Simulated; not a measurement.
# Nd2GeB: what a guessed cell relaxes into

Where does this trial cell of Nd2GeB go when cell and atoms are let free?

Program: an electronic-structure code. Level of theory: DFT PBE, scalar-relativistic, plane waves, PAW; 4f electrons in the core of a trivalent norm-conserving potential. These are calculated values, not measurements.

## Step 1: The starting structure

The structure is tetragonal, space group P4/mmm (No. 123). The conventional cell has a = 4.470 Å, b = 4.470 Å, c = 3.740 Å, α = 90.00°, β = 90.00°, γ = 90.00°. Nd (site symmetry mmm) is surrounded by 2 B at 2.23 Å. Around Ge (site symmetry 4/mmm) lie 8 Nd at 2.91 Å. B (site symmetry 4/mmm) has 4 Nd at 2.23 Å in its first shell of neighbours.

As a file:

```
CELL_PARAMETERS angstrom
4.46982 0.00000 0.00000
0.00000 4.46982 0.00000
0.00000 0.00000 3.74043
ATOMIC_POSITIONS crystal
Nd 0.50000 0.00000 0.00000
Nd 0.00000 0.50000 0.00000
Ge 0.50000 0.50000 0.50000
B 0.00000 0.00000 0.00000
```

The cell is invented: species swapped into a database cell of NdNiO2 (P4/mmm, No. 123), with Ge on the Nd sites, B on the Ni sites and Nd on the O sites. The dimensions are guesses.

## Step 2: Probe: one point on a coarse mesh

File input.yaml:

```yaml
crystal:
  lattice:
    - [4.46981928, 0.0, 0.0]
    - [0.0, 4.46981928, 0.0]
    - [0.0, 0.0, 3.74042969]
  atoms:
    - { symbol: Nd, position: [0.5, 0.0, 0.0] }
    - { symbol: Nd, position: [0.0, 0.5, 0.0] }
    - { symbol: Ge, position: [0.5, 0.5, 0.5] }
    - { symbol: B, position: [0.0, 0.0, 0.0] }
basis:
  ecutwfc: 660
kpoints:
  mp_grid: { grid: [4, 4, 4] }
hamiltonian:
  xc: pbe
  pseudopotentials:
    kind: paw
    paw: { Nd: "pseudopotentials/pbe/nc/lanthanide_3plus/Nd.nc.paw" }
scf:
  occupations: { method: gaussian, width: 0.1 }
  lower_state_search: "off"
output:
  forces: true
  stress: true
  eigenvalues: true
```

On the command line:

```console
$ dft run input.yaml --threads 1 --pin off --max-ram 2560MiB --backend cpu --events-out ev --progress --plain --runs-dir out
```

What it wrote, shortened:

```text
[...]
SCF converged after 10 iterations
Free energy (F): -6526.908950 eV
[...]
E sigma→0 (E₀):  -6526.900957 eV
Entropy (-TS):   -0.015985 eV (-3.996 meV/atom)
Fermi energy:    13.508483 eV
[...]
--- Forces (eV/Å), atoms counted from 1 ---
  atom   1  Nd     0.00000000    -0.00000000    -0.00000000
  atom   2  Nd    -0.00000000     0.00000000     0.00000000
  atom   3  Ge     0.00000000    -0.00000000    -0.00000000
  atom   4  B      0.00000000     0.00000000     0.00000000
[...]
--- Stress (GPa, compression-positive) ---
       45.449774      -0.000000       0.000000
       -0.000000      45.449774       0.000000
        0.000000       0.000000      16.443773
  P = ⅓ Tr σ = 35.7811 GPa (357.811 kbar)
--- Band table (eV; the first three rows and the last of 18) ---
  k-point 0: bands = ["-23.4415", "-22.9388", "-10.1712", "-10.1610", "-10.1610", "-10.1512", "-10.1368", "-5.7774", "-5.7774", "-4.4813", "-3.9196", "-3.9005", "-3.9005", "4.4726", "5.9624", "12.2431", "12.4454", "14.3171", "14.3171", "14.8178", "15.1128", "15.4231", "15.4231", "15.8554"]
[...]
```

Wall time 8.9 s (1 thread of Intel Xeon at 2.50GHz (Skylake/Cascade Lake), shared host); peak memory 0.38 GiB.

Read-out: pressure 35.8 GPa, largest force 0.00 eV/Å, gap on this mesh none (metal). A cheap, loose relaxation comes first.

## Step 3: A loose first relaxation

Changes to input.yaml since step 2:

```diff
@@ -26 +26,6 @@
   eigenvalues: true
+relax:
+  adjacent_minimum: "off"
+  f_tol: 0.04
+  max_steps: 70
+  cell: { stress_tol: 0.4 }
```

On the command line:

```console
$ dft run input.yaml --threads 1 --pin off --max-ram 2560MiB --backend cpu --events-out ev --progress --plain --runs-dir out
```

What it wrote:

```text
Warning: RAYON_NUM_THREADS=1 ignored (pool sized by the plan → 1); use --threads N
Nd: read from a norm-conserving record beside PAW files; such a site has no one-centre terms, and under a hybrid no exact exchange with its core (scaled_semilocal), whatever hamiltonian.pseudopotentials.frozen_core_exchange says
Engine: dft, x86_64-unknown-linux-gnu
Pseudopotentials: kind: paw
Pseudopotential: Nd, nc, valence charge 11, recommended cutoff 653.07327 eV (normal), <dir>
Pseudopotential: Ge, paw, valence charge 14, recommended cutoff 420 eV (normal), Ge.paw
Pseudopotential: B, paw, valence charge 3, recommended cutoff 420 eV (normal), B.paw
Functional definition: PBE
  parameter kappa = 0.804
  parameter beta = 0.06672455060314922
  exchange = pbe_x(kappa = kappa, mu = beta*pi^2/3)
  correlation = pbe_c(beta = beta)
Crystal: 4 atoms, lattice volume = 74.731 Å³
Basis set: ecut = 660 eV, 2875 PW (Γ), exchange–correlation on 80×80×64 points (8 copies of the dense FFT grid, shifted against one another)
Bands: 24, of which v1, the nominal top of the filled ones, is band 20 counted from 1 (19 counted from 0)
Symmetry: 16 space group operations
Space group: P4/mmm (ITA 123), of the structure as read, at distance tolerance 4.2e-5 Å
k-points: 18 of 64
Non-local potential: Nd, projectors of the file, l = 0: 2, l = 1: 2, l = 2: 2, l = 3: 1
Non-local potential: Ge, projectors of the file, l = 0: 2, l = 1: 2, l = 2: 3, l = 3: 1
Non-local potential: B, projectors of the file, l = 0: 2, l = 1: 2, l = 2: 1
PAW form: soft (Blöchl's): semilocal exchange-correlation on the pseudo side does not see the compensation charge
PAW one-centre angular grid: Ge, 590 points (default); XC on 64 Gauss nodes
PAW one-centre angular grid: B, 110 points (default); XC on 64 Gauss nodes
Initial density: superposition of atomic densities (chi_scale 0.1, normalization cell, long waves kept (reshape's long-wave potential 0.00 eV rms))
Initial wavefunctions: pseudopotential atomic-orbital guess
Functional: x = pbe(κ = 0.804, μ = 0.2195149727645171), c = pbe(β = 0.06672455060314922)
SCF iter   1: F=—  HF=-6530.575934 eV  |F-HF|=—  |Δ(HF+E_count)|=         —  Δρ=9.47e-2  dr2=1.89e1  ethr=3.10e-3  ⟨swp⟩=5.6  Hψ=1923  notcnv=0
preconditioner: auto → Kerker (q_TF=auto, 2.448 Å⁻¹)  [metal: Δε(μ)=0.042 eV  Ē_g=14.940 eV  σ=0.100 eV  W_gap=0.23  n_scr=18 (ndim 8)  ℏωp=25.4 eV  f_vac=0.000  D(μ)=3.18/eV (n_scr^D=26)]
SCF iter   2: F=—  HF=-6527.339892 eV  |F-HF|=—  |Δ(HF+E_count)|=    3.24e0  Δρ=3.02e-2  dr2=1.45e0  ethr=3.10e-3  ⟨swp⟩=3.0  Hψ=1030  notcnv=0  defer=5
SCF iter   3: F=—  HF=-6526.981194 eV  |F-HF|=—  |Δ(HF+E_count)|=   3.59e-1  Δρ=1.55e-2  dr2=3.01e-1  ethr=3.10e-3  ⟨swp⟩=2.2  Hψ=664  notcnv=0  defer=5
SCF iter   4: F=—  HF=-6526.917202 eV  |F-HF|=—  |Δ(HF+E_count)|=   6.40e-2  Δρ=5.30e-3  dr2=3.94e-2  ethr=7.72e-4  ⟨swp⟩=2.1  Hψ=834  notcnv=0  defer=6
SCF iter   5: F=—  HF=-6526.910692 eV  |F-HF|=—  |Δ(HF+E_count)|=   6.51e-3  Δρ=2.48e-3  dr2=1.04e-2  ethr=1.01e-4  ⟨swp⟩=2.1  Hψ=697  notcnv=0  defer=5
SCF iter   6: F=—  HF=-6526.908873 eV  |F-HF|=—  |Δ(HF+E_count)|=   1.82e-3  Δρ=8.53e-4  dr2=7.86e-4  ethr=2.65e-5  ⟨swp⟩=2.1  Hψ=728  notcnv=0  defer=5
SCF iter   7: F=—  HF=-6526.908935 eV  |F-HF|=—  |Δ(HF+E_count)|=   6.30e-5  Δρ=2.20e-4  dr2=3.34e-5  ethr=2.02e-6  ⟨swp⟩=2.0  Hψ=752  notcnv=0  defer=5
SCF iter   8: F=—  HF=-6526.908949 eV  |F-HF|=—  |Δ(HF+E_count)|=   1.33e-5  Δρ=5.47e-5  dr2=3.00e-6  ethr=8.57e-8  ⟨swp⟩=2.0  Hψ=744  notcnv=0  defer=5
SCF iter   9: F=—  HF=-6526.908950 eV  |F-HF|=—  |Δ(HF+E_count)|=   1.03e-6  Δρ=1.38e-5  dr2=2.22e-7  ethr=7.68e-9  ⟨swp⟩=2.6  Hψ=770  notcnv=0  defer=5
SCF iter  10: F=-6526.908950 eV  HF=-6526.908950 eV  |F-HF|=5.09e-10  |Δ(HF+E_count)|=   2.74e-8  Δρ=3.30e-6  dr2=8.60e-9  ethr=2.56e-10  ⟨swp⟩=7.8  Hψ=1993  notcnv=0
SCF 1 converged in 10 iterations: F = -6526.908950 eV  dr2 = 8.60e-9
relax step   1: F+E_penalty+E_count = -6526.90894982 eV  Δ(F+E_penalty+E_count) = +0.000e0 eV  max|allowed force component| = 5.640e-29 eV/Å  Δτ_max = 0.0000 Å  P = +35.781 GPa  Ω = 74.731 Å³  (10 SCF iters, dr2 threshold 1.00e-7 eV, accepted)
Crystal: 4 atoms, lattice volume = 83.671 Å³
Basis set: ecut = 660 eV, 3219 PW (Γ), exchange–correlation on 80×80×64 points (8 copies of the dense FFT grid, shifted against one another)
Initial density: handed on by an earlier stage of this run
Initial wavefunctions: those handed on with the density
iter 1 solved again at ethr=1.27e-3 eV; its pass at ethr=3.10e-3 eV (dr2=4.97e-1 eV) is discarded
SCF iter   1: F=—  HF=-6528.777411 eV  |F-HF|=—  |Δ(HF+E_count)|=         —  Δρ=1.41e-2  dr2=4.96e-1  ethr=1.27e-3  ⟨swp⟩=1.0  Hψ=2785  notcnv=0
preconditioner: auto → Resta (q_TF=auto, 2.402 Å⁻¹)  ε∞=3.7  [insulator: Δε(μ)=0.108 eV  Ē_g=12.333 eV  σ=0.100 eV  W_gap=0.53  n_scr=18 (ndim 8)  ℏωp=20.3 eV  f_vac=0.000  D(μ)=3.44/eV (n_scr^D=30)  ε∞_Penn≈3.7]
SCF iter   2: F=—  HF=-6528.689485 eV  |F-HF|=—  |Δ(HF+E_count)|=   8.79e-2  Δρ=5.17e-3  dr2=4.68e-2  ethr=1.27e-3  ⟨swp⟩=2.2  Hψ=617  notcnv=0
preconditioner: auto → Kerker (q_TF=auto, 2.402 Å⁻¹)  [metal: Δε(μ)=0.040 eV  Ē_g=16.011 eV  σ=0.100 eV  W_gap=0.21  n_scr=18 (ndim 8)  ℏωp=24.0 eV  f_vac=0.000  D(μ)=4.51/eV (n_scr^D=38)]
SCF iter   3: F=—  HF=-6528.682508 eV  |F-HF|=—  |Δ(HF+E_count)|=   6.98e-3  Δρ=2.96e-3  dr2=9.72e-3  ethr=1.20e-4  ⟨swp⟩=1.2  Hψ=597  notcnv=0
SCF iter   4: F=—  HF=-6528.680954 eV  |F-HF|=—  |Δ(HF+E_count)|=   1.55e-3  Δρ=1.08e-3  dr2=2.01e-3  ethr=2.49e-5  ⟨swp⟩=2.0  Hψ=719  notcnv=0
SCF iter   5: F=—  HF=-6528.680255 eV  |F-HF|=—  |Δ(HF+E_count)|=   6.99e-4  Δρ=4.97e-4  dr2=4.10e-4  ethr=5.15e-6  ⟨swp⟩=2.0  Hψ=704  notcnv=0
SCF iter   6: F=—  HF=-6528.680245 eV  |F-HF|=—  |Δ(HF+E_count)|=   9.71e-6  Δρ=2.21e-4  dr2=8.26e-5  ethr=1.05e-6  ⟨swp⟩=2.4  Hψ=761  notcnv=0
SCF iter   7: F=—  HF=-6528.680241 eV  |F-HF|=—  |Δ(HF+E_count)|=   4.54e-6  Δρ=4.91e-5  dr2=1.90e-6  ethr=2.12e-7  ⟨swp⟩=2.0  Hψ=684  notcnv=0
SCF iter   8: F=-6528.680241 eV  HF=-6528.680241 eV  |F-HF|=1.19e-8  |Δ(HF+E_count)|=   4.61e-7  Δρ=8.53e-6  dr2=9.00e-8  ethr=1.03e-9  ⟨swp⟩=7.1  Hψ=2124  notcnv=0
SCF 2 converged in 8 iterations: F = -6528.680241 eV  dr2 = 9.00e-8
relax step   2: F+E_penalty+E_count = -6528.68024098 eV  Δ(F+E_penalty+E_count) = -1.771e0 eV  max|allowed force component| = 3.451e-30 eV/Å  Δτ_max = 0.0000 Å  P = +20.423 GPa  Ω = 83.671 Å³  energy of the carried Pulay correction = -2.786e-4 eV  (8 SCF iters, dr2 threshold 4.00e-7 eV, accepted)
Crystal: 4 atoms, lattice volume = 91.975 Å³
Basis set: ecut = 660 eV, 3485 PW (Γ), exchange–correlation on 80×80×64 points (8 copies of the dense FFT grid, shifted against one another)
iter 1 solved again at ethr=1.15e-3 eV; its pass at ethr=3.10e-3 eV (dr2=4.49e-1 eV) is discarded
SCF iter   1: F=—  HF=-6529.762203 eV  |F-HF|=—  |Δ(HF+E_count)|=         —  Δρ=1.24e-2  dr2=4.48e-1  ethr=1.15e-3  ⟨swp⟩=1.0  Hψ=2888  notcnv=0
preconditioner: auto → Kerker (q_TF=auto, 2.365 Å⁻¹)  [metal: Δε(μ)=0.061 eV  Ē_g=12.112 eV  σ=0.100 eV  W_gap=0.34  n_scr=18 (ndim 8)  ℏωp=19.4 eV  f_vac=0.000  D(μ)=4.81/eV (n_scr^D=46)]
SCF iter   2: F=—  HF=-6529.691707 eV  |F-HF|=—  |Δ(HF+E_count)|=   7.05e-2  Δρ=4.19e-3  dr2=3.42e-2  ethr=1.15e-3  ⟨swp⟩=2.1  Hψ=525  notcnv=0
SCF iter   3: F=—  HF=-6529.684991 eV  |F-HF|=—  |Δ(HF+E_count)|=   6.72e-3  Δρ=1.83e-3  dr2=6.05e-3  ethr=8.76e-5  ⟨swp⟩=1.8  Hψ=758  notcnv=0
SCF iter   4: F=—  HF=-6529.683915 eV  |F-HF|=—  |Δ(HF+E_count)|=   1.08e-3  Δρ=7.66e-4  dr2=1.19e-3  ethr=1.55e-5  ⟨swp⟩=2.0  Hψ=719  notcnv=0
SCF iter   5: F=—  HF=-6529.683542 eV  |F-HF|=—  |Δ(HF+E_count)|=   3.73e-4  Δρ=3.13e-4  dr2=1.76e-4  ethr=3.06e-6  ⟨swp⟩=2.0  Hψ=728  notcnv=0
SCF iter   6: F=—  HF=-6529.683551 eV  |F-HF|=—  |Δ(HF+E_count)|=   9.25e-6  Δρ=8.86e-5  dr2=8.14e-6  ethr=4.52e-7  ⟨swp⟩=2.0  Hψ=745  notcnv=0
SCF iter   7: F=—  HF=-6529.683554 eV  |F-HF|=—  |Δ(HF+E_count)|=   2.36e-6  Δρ=2.57e-5  dr2=7.11e-7  ethr=2.09e-8  ⟨swp⟩=2.0  Hψ=745  notcnv=0
SCF iter   8: F=-6529.683554 eV  HF=-6529.683554 eV  |F-HF|=2.24e-10  |Δ(HF+E_count)|=   2.03e-7  Δρ=5.81e-6  dr2=5.96e-8  ethr=1.03e-9  ⟨swp⟩=6.7  Hψ=1973  notcnv=0
SCF 3 converged in 8 iterations: F = -6529.683554 eV  dr2 = 5.96e-8
relax step   3: F+E_penalty+E_count = -6529.68355396 eV  Δ(F+E_penalty+E_count) = -1.003e0 eV  max|allowed force component| = 2.860e-30 eV/Å  Δτ_max = 0.0000 Å  P = +9.416 GPa  Ω = 91.975 Å³  energy of the carried Pulay correction = -5.105e-4 eV  (8 SCF iters, dr2 threshold 4.00e-7 eV, accepted)
[... 12 lines left out ...]
relax step   4: F+E_penalty+E_count = -6530.16809954 eV  Δ(F+E_penalty+E_count) = -4.845e-1 eV  max|allowed force component| = 1.021e-29 eV/Å  Δτ_max = 0.0000 Å  P = +2.861 GPa  Ω = 98.145 Å³  energy of the carried Pulay correction = -6.683e-4 eV  (7 SCF iters, dr2 threshold 4.00e-7 eV, accepted)
[... 12 lines left out ...]
relax step   5: F+E_penalty+E_count = -6530.30005475 eV  Δ(F+E_penalty+E_count) = -1.320e-1 eV  max|allowed force component| = 5.078e-30 eV/Å  Δτ_max = 0.0000 Å  P = -0.469 GPa  Ω = 99.577 Å³  energy of the carried Pulay correction = -7.028e-4 eV  (7 SCF iters, dr2 threshold 4.00e-7 eV, accepted)
[... 9 lines left out ...]
relax step   6: F+E_penalty+E_count = -6530.30108808 eV  Δ(F+E_penalty+E_count) = -1.033e-3 eV  max|allowed force component| = 9.713e-30 eV/Å  Δτ_max = 0.0000 Å  P = -0.118 GPa  Ω = 99.182 Å³  energy of the carried Pulay correction = -6.932e-4 eV  (5 SCF iters, dr2 threshold 4.00e-7 eV, accepted)
[... 11 lines left out ...]
relax step   7: F+E_penalty+E_count = -6530.33647403 eV  Δ(F+E_penalty+E_count) = -3.539e-2 eV  max|allowed force component| = 2.724e-30 eV/Å  Δτ_max = 0.0000 Å  P = +0.435 GPa  Ω = 99.182 Å³  stress off target by 6.83e-1 GPa  SCF on the basis re-selected at this cell (its energy is not comparable with the rows above)  (6 SCF iters)
[... 11 lines left out ...]
relax step   8: F+E_penalty+E_count = -6530.33798486 eV  Δ(F+E_penalty+E_count) = -1.511e-3 eV  max|allowed force component| = 1.607e-29 eV/Å  Δτ_max = 0.0000 Å  P = -0.031 GPa  Ω = 99.770 Å³  energy of the carried Pulay correction = -1.441e-5 eV  (6 SCF iters, dr2 threshold 4.00e-7 eV, accepted)
iter 1 solved again at ethr=7.91e-8 eV; its pass at ethr=3.10e-3 eV (dr2=3.09e-5 eV) is discarded
SCF iter   1: F=—  HF=-6530.337990 eV  |F-HF|=—  |Δ(HF+E_count)|=         —  Δρ=3.17e-5  dr2=3.42e-8  ethr=7.91e-8  ⟨swp⟩=4.1  Hψ=3096  notcnv=0
preconditioner: auto → Kerker (q_TF=auto, 2.333 Å⁻¹)  [metal: Δε(μ)=0.041 eV  Ē_g=4.459 eV  σ=0.100 eV  W_gap=0.22  n_scr=18 (ndim 8)  ℏωp=13.4 eV  f_vac=0.000  D(μ)=3.93/eV (n_scr^D=38)]
SCF iter   2: F=—  HF=-6530.337997 eV  |F-HF|=—  |Δ(HF+E_count)|=   6.39e-6  Δρ=1.61e-5  dr2=1.52e-8  ethr=8.77e-11  ⟨swp⟩=3.1  Hψ=903  notcnv=0
SCF iter   3: F=-6530.338000 eV  HF=-6530.338000 eV  |F-HF|=5.91e-9  |Δ(HF+E_count)|=   3.01e-6  Δρ=1.35e-6  dr2=2.41e-9  ethr=6.56e-12  ⟨swp⟩=4.3  Hψ=2111  notcnv=0
SCF 9 converged in 3 iterations: F = -6530.338000 eV  dr2 = 2.41e-9
relax step   9: F+E_penalty+E_count = -6530.33799967 eV  Δ(F+E_penalty+E_count) = -1.481e-5 eV  max|allowed force component| = 3.782e-29 eV/Å  Δτ_max = 0.0000 Å  P = -0.032 GPa  Ω = 99.770 Å³  stress off target by 7.25e-2 GPa  SCF on the basis re-selected at this cell (its energy is not comparable with the rows above)  (3 SCF iters)
basis re-selected at this cell: Δ(F+E_penalty+E_count) = -1.481e-5 eV, ΔP = -0.001 GPa vs the last step (what re-selecting the basis moved, of the pressure what is left beyond the Pulay correction that the steps carried, after the strain that the cell walked since its last selection, with what the two solves' SCF thresholds leave and, on support functions, any second-order correction that the steps lacked; it is no measure of the basis error at this ecutwfc). This SCF's stress stands 7.25e-2 GPa from its target on what of the cell is left free (relax.cell.stress_tol is 4.00e-1 GPa) and its largest allowed force component is 3.78e-29 eV/Å (relax.f_tol is 4.00e-2 eV/Å): within both
SCF converged after 3 iterations
Free energy (F): -6530.338000 eV
Harris-Foulkes:  -6530.338000 eV  (|F-HF|=5.91e-9)
Internal energy: -6530.318325 eV  (E = F + TS)
E sigma→0 (E₀):  -6530.328163 eV
Entropy (-TS):   -0.019674 eV (-4.919 meV/atom)
Fermi energy:    9.657395 eV
--- Per-component energies (eV) ---
  E_band       = -271.378594
  E_kinetic    = 632.698732
  E_local      = -3547.698537  (includes V_loc(G=0)·N_el)
  E_nonlocal   = 536.279844
  E_hartree    = 1440.145697
  E_xc         = -614.245755
  E_vxc        = -459.144164  (∫ρ·V_xc dr)
  E_paw        = -2097.334897  (= ΣΔE_a)
  E_vpaw       = -313.807600  (= ΣTr[D̂ρ^β])
  E_aug_tail   = 0.000045  (compensation charges beyond the density's cutoff)
  E_ewald      = -2880.163452
  E_smearing   = -0.019674  (= −TS)
  E_closure    = -0.000000  (closes the sum)
  Σ components = -6530.338000   (vs F -6530.338000, Δ=0.00e0)
--- Forces (eV/Å), atoms counted from 1 ---
  atom   1  Nd     0.00000000     0.00000000     0.00000000
  atom   2  Nd     0.00000000     0.00000000     0.00000000
  atom   3  Ge     0.00000000    -0.00000000     0.00000000
  atom   4  B     -0.00000000    -0.00000000     0.00000000
  max |Σ_I F_I| component: 5.07e-29 eV/Å
--- Stress (GPa, compression-positive) ---
       -0.011799       0.000000       0.000000
        0.000000      -0.011799      -0.000000
        0.000000      -0.000000      -0.072514
  P = ⅓ Tr σ = -0.0320 GPa (-0.320 kbar)
--- Band table (eV; the first three rows and the last of 18) ---
  k-point 0: bands = ["-27.9008", "-27.8331", "-14.0147", "-14.0079", "-14.0079", "-13.9805", "-13.9666", "-9.2523", "-9.2523", "-8.7912", "-8.7908", "-8.7908", "-8.7036", "1.0615", "3.2639", "9.0822", "9.2370", "9.2370", "9.3800", "9.7419", "11.4683", "11.4683", "12.2612", "12.7887"]
  k-point 1: bands = ["-27.8700", "-27.8035", "-14.0138", "-14.0138", "-14.0054", "-13.9826", "-13.9662", "-9.1975", "-9.1912", "-9.1912", "-9.0633", "-8.7498", "-8.7498", "1.7971", "3.6107", "8.2321", "8.2321", "8.2963", "9.7623", "10.3274", "11.2445", "11.2445", "11.8084", "12.4681"]
  k-point 2: bands = ["-27.8388", "-27.7737", "-14.0196", "-14.0196", "-13.9961", "-13.9850", "-13.9658", "-9.5692", "-9.3974", "-9.1290", "-9.1290", "-8.7081", "-8.7081", "2.9947", "3.9756", "6.1867", "7.4432", "7.4432", "9.1322", "10.2438", "11.4203", "11.4203", "11.4807", "11.4807"]
  k-point 17: bands = ["-27.8061", "-27.8061", "-14.0133", "-14.0133", "-13.9954", "-13.9812", "-13.9660", "-9.4784", "-9.4784", "-9.2491", "-9.2075", "-8.7134", "-8.5921", "2.1938", "6.0361", "7.1564", "8.0376", "8.0376", "8.3025", "9.8091", "9.8091", "11.0970", "11.0970", "11.7610"]
--- Relaxed structure (7 steps of the walk, 7 accepted, 2 SCFs on fresh bases) ---
  F+E_penalty+E_count = -6530.33799967 eV   max|allowed force component| = 3.782e-29 eV/Å   (the final SCF, on the basis selected at the relaxed cell)
  cell:  # Å, volume = 99.7699 Å³
    - [5.298568784516869, -8.302776534558284e-34, -3.314718989938431e-33]
    - [-1.0346536912295707e-33, 5.298568784516869, 9.739795550154908e-35]
    - [-2.431771011983986e-33, 8.150445950541719e-35, 3.553711921412569]
  atoms:
    - { symbol: Nd, position: [0.49999999999999994, 1.5595811523782498e-33, 4.9133790504416544e-34] }
    - { symbol: Nd, position: [6.949372284348563e-36, 0.49999999999999994, -1.7963512928110123e-34] }
    - { symbol: Ge, position: [0.49999999999999994, 0.49999999999999994, 0.4999999999999999] }
    - { symbol: B, position: [2.0114389372503367e-35, -1.9002463508531588e-33, -4.313505826558228e-34] }
```

Wall time 91 s (1 thread of Intel Xeon at 2.50GHz (Skylake/Cascade Lake), shared host); peak memory 0.43 GiB.

The steps of the relaxation:

| step | E - E(step 1) (eV/cell) | largest force component (eV/Å) | pressure (GPa) | volume (Å³) |
| --- | --- | --- | --- | --- |
| 1 | 0.0000 | 0.0000 | 35.78 | 74.73 |
| 2 | -1.7713 | 0.0000 | 20.42 | 83.67 |
| 3 | -2.7746 | 0.0000 | 9.42 | 91.98 |
| 4 | -3.2591 | 0.0000 | 2.86 | 98.15 |
| 5 | -3.3911 | 0.0000 | -0.47 | 99.58 |
| 6 | -3.3921 | 0.0000 | -0.12 | 99.18 |
| 7 | -3.4275 | 0.0000 | 0.43 | 99.18 |
| 8 | -3.4290 | 0.0000 | -0.03 | 99.77 |
| 9 | -3.4290 | 0.0000 | -0.03 | 99.77 |

Step 1 is the start. Steps 7, 9 each repeat the geometry before them on a plane-wave basis chosen anew, so the energy can jump there without any move.

|  | before | after | change |
| --- | --- | --- | --- |
| a (Å) | 4.470 | 5.299 | +18.5 % |
| b (Å) | 4.470 | 5.299 | +18.5 % |
| c (Å) | 3.740 | 3.554 | -5.0 % |
| volume (Å³/atom) | 18.68 | 24.94 | +33.5 % |
| shortest distance (Å) | 2.235 | 2.649 | +18.5 % |
| space group (0.01 Å) | P4/mmm | P4/mmm | same |

The run keeps the 16 symmetry operations of the start, so it could not have lowered the symmetry.

(Part 1 of 2 ends here.)
